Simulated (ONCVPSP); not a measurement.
# O: generating and testing an ONCV potential

Aim: build the potential from the settings below, then test how well it stands in for the atom: other configurations, scattering, ghost states and the plane-wave cutoff that it needs.

Program: ONCVPSP 4.0.1. Reference atom: PBEsol, scalar-relativistic, spherical and spin-unpolarised. All values are calculated.

## Step 1: Settings

The settings as typed:

```json
{"element": "oxygen (O, Z = 8)", "type": "optimised norm-conserving Vanderbilt (ONCV)", "frozen core": "none", "valence charge": "8", "reference configuration": "1s2 2s2 2p4", "partial waves": "1s+2s: rc 0.45 bohr, ncon 3, nbas 7, qcut 21.5 1/bohr, 2 projectors; 2p: rc 1.25 bohr, ncon 4, nbas 9, qcut 11.9 1/bohr, 1 projector; d scattering state at 0.08 Ha: rc 1.15 bohr, ncon 3, nbas 6, qcut 7.1 1/bohr, 2 projectors, debl 1.3 Ha", "local potential": "polynomial inside 0.40 bohr (lpopt 5, dvloc0 1 Ha)", "core correction": "not asked for"}
```

The outer shells as boxes (Hund's rule for the drawing; the calculation is spin-unpolarised):

```
1s [↑↓]
2s [↑↓]
2p [↑↓][↑ ][↑ ]
```

The nodes and maxima of the atom's own shells, from an earlier all-electron run, set the scale for the radii.

All-electron outer shells of the reference configuration (PBEsol, scalar-relativistic, ld1.x):

```
shell  level (eV)  outermost node (bohr)  outermost maximum (bohr)
   1s     -512.77                      –                      0.13
   2s      -23.81                   0.28                      0.87
   2p       -8.97                      –                      0.82
```

## Step 2: Generating the potential

O.dat reads:

```
# ATOM AND REFERENCE CONFIGURATION
# atsym  z   nc   nv     iexc    psfile
  O 8.00    0    3  -116133      upf
#
#   n    l    f
    1    0    2.00
    2    0    2.00
    2    1    4.00
#
# PSEUDOPOTENTIAL AND OPTIMIZATION
# lmax
    2
#
#   l,   rc,      ep,       ncon, nbas, qcut
    0    0.45    0.00    3    7   21.50
    1    1.25    0.00    4    9   11.90
    2    1.15    0.08    3    6    7.10
#
# LOCAL POTENTIAL
# lloc, lpopt,  rc(5),   dvloc0
    4    5    0.40    1.00
#
# VANDERBILT-KLEINMAN-BYLANDER PROJECTORs
# l, nproj, debl
    0    2    1.40
    1    1    3.30
    2    2    1.30
#
# MODEL CORE CHARGE
# icmod, fcfact, rcfact
    0    0.00    0.00
#
# LOG DERIVATIVE ANALYSIS
# epsh1, epsh2, depsh
  -12.00    5.00    0.04
#
# OUTPUT GRID
# rlmax, drl
    6.00    0.01
#
# TEST CONFIGURATIONS
# ncnf
    4
# nvcnf
#   n    l    f
    3
    1    0    2.00
    2    0    2.00
    2    1    3.00
#
    3
    1    0    2.00
    2    0    2.00
    2    1    2.00
#
    3
    1    0    2.00
    2    0    2.00
    2    1    1.00
#
    3
    1    0    2.00
    2    0    2.00
    2    1    3.50
#
```

Launch:

```
oncvpsp.x < O.dat > O.out
```

Output in O.out (without the consistency checks and plot data):

```text
ONCVPSP  (Optimized Norm-Conservinng Vanderbilt PSeudopotential)
scalar-relativistic version 4.0.1

#   n    l    f        energy (Ha)
    1    0    2.00    -1.8844056E+01
    2    0    2.00    -8.7494968E-01
    2    1    4.00    -3.2979645E-01

Reference configufation results
  iterations    23
  all-electron total energy (Ha)   -7.47488464D+01

Begin loop to  construct optimized pseudo wave functions
and semi-local pseudopoentials for all angular momenta

Calculating optimized projector #   1

 for l=   0

    Fraction of norm inside rc  0.962047
    Optimizing pswf for qcut=  21.47 a_B^-1,  ecut= 230.53 Ha
    Residual kinetic energy error=  9.74D-04 Ha

    Energy error per electron        Cutoff
         Ha          eV             Ha
         0.01000     0.27211      192.22
         0.00100     0.02721      229.94
         0.00010     0.00272      761.66

Calculating optimized projector #   2

 for l=   0

    Fraction of norm inside rc  0.042510
    Optimizing pswf for qcut=  21.47 a_B^-1,  ecut= 230.53 Ha
    Residual kinetic energy error=  5.41D-04 Ha

    Energy error per electron        Cutoff
         Ha          eV             Ha
         0.01000     0.27211      171.32
         0.00100     0.02721      218.40
         0.00010     0.00272      489.12
         0.00001     0.00027      934.67

Calculating optimized projector #   1

 for l=   1

    Fraction of norm inside rc  0.585162
    Optimizing pswf for qcut=  11.88 a_B^-1,  ecut=  70.62 Ha
    Residual kinetic energy error=  9.71D-08 Ha

    Energy error per electron        Cutoff
         Ha          eV             Ha
         0.01000     0.27211       32.23
         0.00100     0.02721       43.11
         0.00010     0.00272       52.06
         0.00001     0.00027       59.21

   Wellstate for l =  2  n =  3
     eigenvalue =   0.0800
     asymptotic potential =   0.5800
     half-point radius = 25.9019

   Wellstate for l =  2  n =  4
     eigenvalue =   1.3800
     asymptotic potential =   1.8800
     half-point radius =  4.3791

Calculating optimized projector #   1

 for l=   2

    Fraction of norm inside rc  0.000024
    Optimizing pswf for qcut=   7.10 a_B^-1,  ecut=  25.19 Ha
    Residual kinetic energy error=  3.48D-08 Ha

    Energy error per electron        Cutoff
         Ha          eV             Ha
         0.01000     0.27211        0.10
         0.00100     0.02721        0.34
         0.00010     0.00272        1.11
         0.00001     0.00027        4.81

Calculating optimized projector #   2

 for l=   2

    Fraction of norm inside rc  0.034588
    Optimizing pswf for qcut=   7.10 a_B^-1,  ecut=  25.19 Ha
    Residual kinetic energy error=  9.80D-05 Ha

    Energy error per electron        Cutoff
         Ha          eV             Ha
         0.01000     0.27211        7.86
         0.00100     0.02721       16.56
         0.00010     0.00272       25.16
         0.00001     0.00027       48.42

Construct Vanderbilt / Kleinmman-Bylander projectors

B matrix Hermiticity error, ll=   0
   1   2    3.6285E-03

  Orthonormal projector coefficients -3.6789E+01 -1.2311E+01

B matrix Hermiticity error, ll=   2
   1   2    1.4982E-07

  Orthonormal projector coefficients -2.4474E+01 -8.3674E+00

Pseudoatom total energy  -73.431907

Diagnostic tests using Vanderbilt-Kleinman-Bylander pseudopotentials
  1 or more projectors used as specified by nproj input data

   l    rcore       rmatch      e in        delta e   norm test  slope test

   0   0.4525793   0.4663205 -18.8440556  -0.0002567   1.0004735   1.0003651
   0   0.4525793   0.4663205  -0.8749497   0.0000544   1.0000839   1.0001106

   1   1.2512710   1.2892623  -0.3297964  -0.0000045   0.9999985   1.0000134

   2   1.1507464   1.1856856   0.0800000  -0.0001107   1.0000690   1.0000690
   2   1.1507464   1.1856856   1.3800000  -0.0000980   1.0000738   1.0000738

 Testing for bound ghosts
   n   l    E NL Schr. Eq   E Basis Diag.   E Cutoff

   1   0      -18.844312      -18.843828    924.75
   2   0       -0.874895        0.542965    924.75

   2   1       -0.329801       -0.317506    192.75

 Testing for highly-localized positive-energy ghosts
       l    <radius>/rc     E Basis Diag.   E Cutoff

       2        0.583680        4.710673    136.08  WARNING - GHOST(+)

Test configuration 0

   n   l     f        eae           eps        diff
   1   0  2.0000  -18.84405558  -18.84431224   -2.57D-04
   2   0  2.0000   -0.87494968   -0.87489531    5.44D-05
   2   1  4.0000   -0.32979645   -0.32980097   -4.53D-06

    Total energies and differences
      AE_ref= -7.47488464D+01  AE_tst= -7.47488464D+01  dif=  0.00D+00
      PS_ref= -7.34319068D+01  PS_tst= -7.34319068D+01  dif=  1.42D-13
      PSP excitation error= -1.42D-13

Test configuration 1

   n   l     f        eae           eps        diff
   1   0  2.0000  -19.53636641  -19.53274477    3.62D-03
   2   0  2.0000   -1.45099116   -1.45127670   -2.86D-04
   2   1  3.0000   -0.89529505   -0.89474443    5.51D-04

    Total energies and differences
      AE_ref= -7.47488464D+01  AE_tst= -7.41476423D+01  dif=  6.01D-01
      PS_ref= -7.34319068D+01  PS_tst= -7.28308375D+01  dif=  6.01D-01
      PSP excitation error=  1.35D-04

Test configuration 2

   n   l     f        eae           eps        diff
   1   0  2.0000  -20.42356599  -20.40804377    1.55D-02
   2   0  2.0000   -2.13629191   -2.13607113    2.21D-04
   2   1  2.0000   -1.58428943   -1.58069717    3.59D-03

    Total energies and differences
      AE_ref= -7.47488464D+01  AE_tst= -7.29173588D+01  dif=  1.83D+00
      PS_ref= -7.34319068D+01  PS_tst= -7.16022623D+01  dif=  1.83D+00
      PSP excitation error=  1.84D-03

Test configuration 3

   n   l     f        eae           eps        diff
   1   0  2.0000  -21.48996181  -21.44888643    4.11D-02
   2   0  2.0000   -2.91170515   -2.90827033    3.43D-03
   2   1  1.0000   -2.37983204   -2.36756620    1.23D-02

    Total energies and differences
      AE_ref= -7.47488464D+01  AE_tst= -7.09436692D+01  dif=  3.81D+00
      PS_ref= -7.34319068D+01  PS_tst= -6.96358115D+01  dif=  3.80D+00
      PSP excitation error=  9.08D-03

Test configuration 4

   n   l     f        eae           eps        diff
   1   0  2.0000  -19.16435250  -19.16337172    9.81D-04
   2   0  2.0000   -1.14756138   -1.14770023   -1.39D-04
   2   1  3.5000   -0.59559692   -0.59548713    1.10D-04

    Total energies and differences
      AE_ref= -7.47488464D+01  AE_tst= -7.45190170D+01  dif=  2.30D-01
      PS_ref= -7.34319068D+01  PS_tst= -7.32020823D+01  dif=  2.30D-01
      PSP excitation error=  4.81D-06
```

Run time: 3.1 s. Hardware: 1 thread, shared host.

Partial waves on a coarse radial grid (AE all-electron, PS pseudo):

| r (bohr) | 2p AE | 2p PS |
| --- | --- | --- |
| 0.062 | 0.0458 | 0.0213 |
| 0.125 | 0.1472 | 0.0838 |
| 0.188 | 0.2670 | 0.1792 |
| 0.250 | 0.3840 | 0.2942 |
| 0.312 | 0.4906 | 0.4174 |
| 0.375 | 0.5843 | 0.5385 |
| 0.438 | 0.6621 | 0.6455 |
| 0.500 | 0.7235 | 0.7307 |
| 0.562 | 0.7707 | 0.7936 |
| 0.625 | 0.8052 | 0.8353 |
| 0.688 | 0.8280 | 0.8578 |
| 0.750 | 0.8406 | 0.8656 |
| 0.812 | 0.8450 | 0.8632 |
| 0.875 | 0.8425 | 0.8540 |
| 0.938 | 0.8343 | 0.8405 |
| 1.000 | 0.8218 | 0.8246 |
| 1.062 | 0.8058 | 0.8068 |
| 1.125 | 0.7869 | 0.7870 |
| 1.188 | 0.7658 | 0.7658 |
| 1.250 | 0.7435 | 0.7435 |
| 1.312 | 0.7203 | 0.7203 |
| 1.375 | 0.6959 | 0.6959 |
| 1.438 | 0.6712 | 0.6712 |
| 1.500 | 0.6468 | 0.6468 |
| 1.562 | 0.6224 | 0.6224 |
| 1.625 | 0.5979 | 0.5979 |

## Step 3: Transferability, from the output's test configurations

The tests as a table, with energies relative to 1s2 2s2 2p4.

| valence configuration | charge | ΔE all-electron (eV) | error AE − PS (meV) |
| --- | --- | --- | --- |
| 1s2 2s2 2p3 | +1 | 16.360 | +3.7 |
| 1s2 2s2 2p2 | +2 | 49.837 | +50 |
| 1s2 2s2 2p1 | +3 | 103.544 | +247 |
| 1s2 2s2 2p3.5 | +0.5 | 6.254 | +0.1 |

## Step 4: Logarithmic derivatives

Taken from the files of the generation run. The phase is arctan(r·R′/R) of the radial function R, unwrapped, with energies in Ha. A pole is an energy at which the radial function vanishes at the test radius. The pseudo phase is shifted by a multiple of π to meet the all-electron one at the reference energy. Levels narrower than the energy grid can be missing from the poles. The last column is the largest difference on the grid between −0.5 and +0.5 Ha.

```tsv
channel	radius (bohr)	reference (Ha)	poles AE	poles PS	window around the reference with phases within 0.05 rad (Ha)	largest difference near zero (rad)
s	0.46	-0.87	none	none	the whole range	0.000
p	1.27	-0.33	1.11	1.13	below 3.2	0.001
d	1.16	0.08	none	4.73	below 4.4	0.000
```

Phases (rad) along the scan:

| E (Ha) | p AE | p PS | s AE | s PS |
| --- | --- | --- | --- | --- |
| -11.96 | 1.374 | 1.374 | 1.301 | 1.301 |
| -11.08 | 1.365 | 1.365 | 1.266 | 1.266 |
| -10.20 | 1.354 | 1.354 | 1.232 | 1.232 |
| -9.32 | 1.341 | 1.341 | 1.198 | 1.198 |
| -8.44 | 1.325 | 1.325 | 1.165 | 1.165 |
| -7.56 | 1.306 | 1.306 | 1.131 | 1.131 |
| -6.68 | 1.282 | 1.283 | 1.095 | 1.095 |
| -5.80 | 1.252 | 1.252 | 1.059 | 1.059 |
| -4.92 | 1.209 | 1.210 | 1.020 | 1.020 |
| -4.04 | 1.147 | 1.147 | 0.978 | 0.978 |
| -3.16 | 1.042 | 1.043 | 0.933 | 0.933 |
| -2.28 | 0.829 | 0.831 | 0.884 | 0.884 |
| -1.40 | 0.239 | 0.241 | 0.831 | 0.831 |
| -0.52 | -0.862 | -0.862 | 0.771 | 0.771 |
| 0.36 | -1.374 | -1.373 | 0.706 | 0.706 |
| 1.24 | -1.597 | -1.592 | 0.633 | 0.633 |
| 2.12 | -1.761 | -1.749 | 0.552 | 0.552 |
| 3.00 | -1.964 | -1.930 | 0.463 | 0.463 |
| 3.88 | -2.379 | -2.257 | 0.365 | 0.365 |
| 4.76 | -3.361 | -3.043 | 0.259 | 0.260 |

## Step 5: Convergence and ghost test

Read off the output, the cutoffs (Ha) at which the residual kinetic energy of the hardest occupied pseudo-wave falls to 1 and 0.1 mHa per electron: 230 Ha and 762 Ha.

The program's own ghost test: no bound ghost flagged; GHOST(+) flagged for d at 128.2 eV.

Cutoff (Ha) at which the first wave of each channel reaches a given error (Ha per electron):

| error | s | p | d |
| --- | --- | --- | --- |
| 1.0e-02 | 192.2 | 32.2 | 0.1 |
| 3.2e-03 | 211.0 | 37.9 | 0.2 |
| 1.0e-03 | 229.9 | 43.1 | 0.3 |
| 3.2e-04 | 506.1 | 47.8 | 0.6 |
| 1.0e-04 | 761.7 | 52.1 | 1.1 |
| 3.2e-05 | 1100.4 | 55.9 | 2.6 |

## Step 6: Results

| quantity | value |
| --- | --- |
| cutoffs for 1 and 0.1 mHa per electron, occupied waves | 230 Ha and 762 Ha |
| bound ghosts | none found |
| GHOST(+) flags | d at 128 eV |
| largest test error (AE − PS) | +247 meV, for 1s2 2s2 2p1 |
| largest phase difference near zero energy, channels read | 0.001 rad |

What this shows: By total energies transferability is fair for so large an energy: the largest error is 247 meV on 103.5 eV, for 1s2 2s2 2p1. That test lies far up in energy; among those under 40 eV, nearer to bonding, the largest error is 3.7 meV. It counts as very hard, with 230 Ha needed at the looser tolerance. The tighter tolerance needs 762 Ha, and converged work needs a cutoff nearer that. The program's ghost test flags no bound state. Near zero energy the phases of the channels with partial waves agree within 0.001 rad. The program also flags highly localised states, GHOST(+) (d). These are tests on the free atom; a crystal test is still owed.
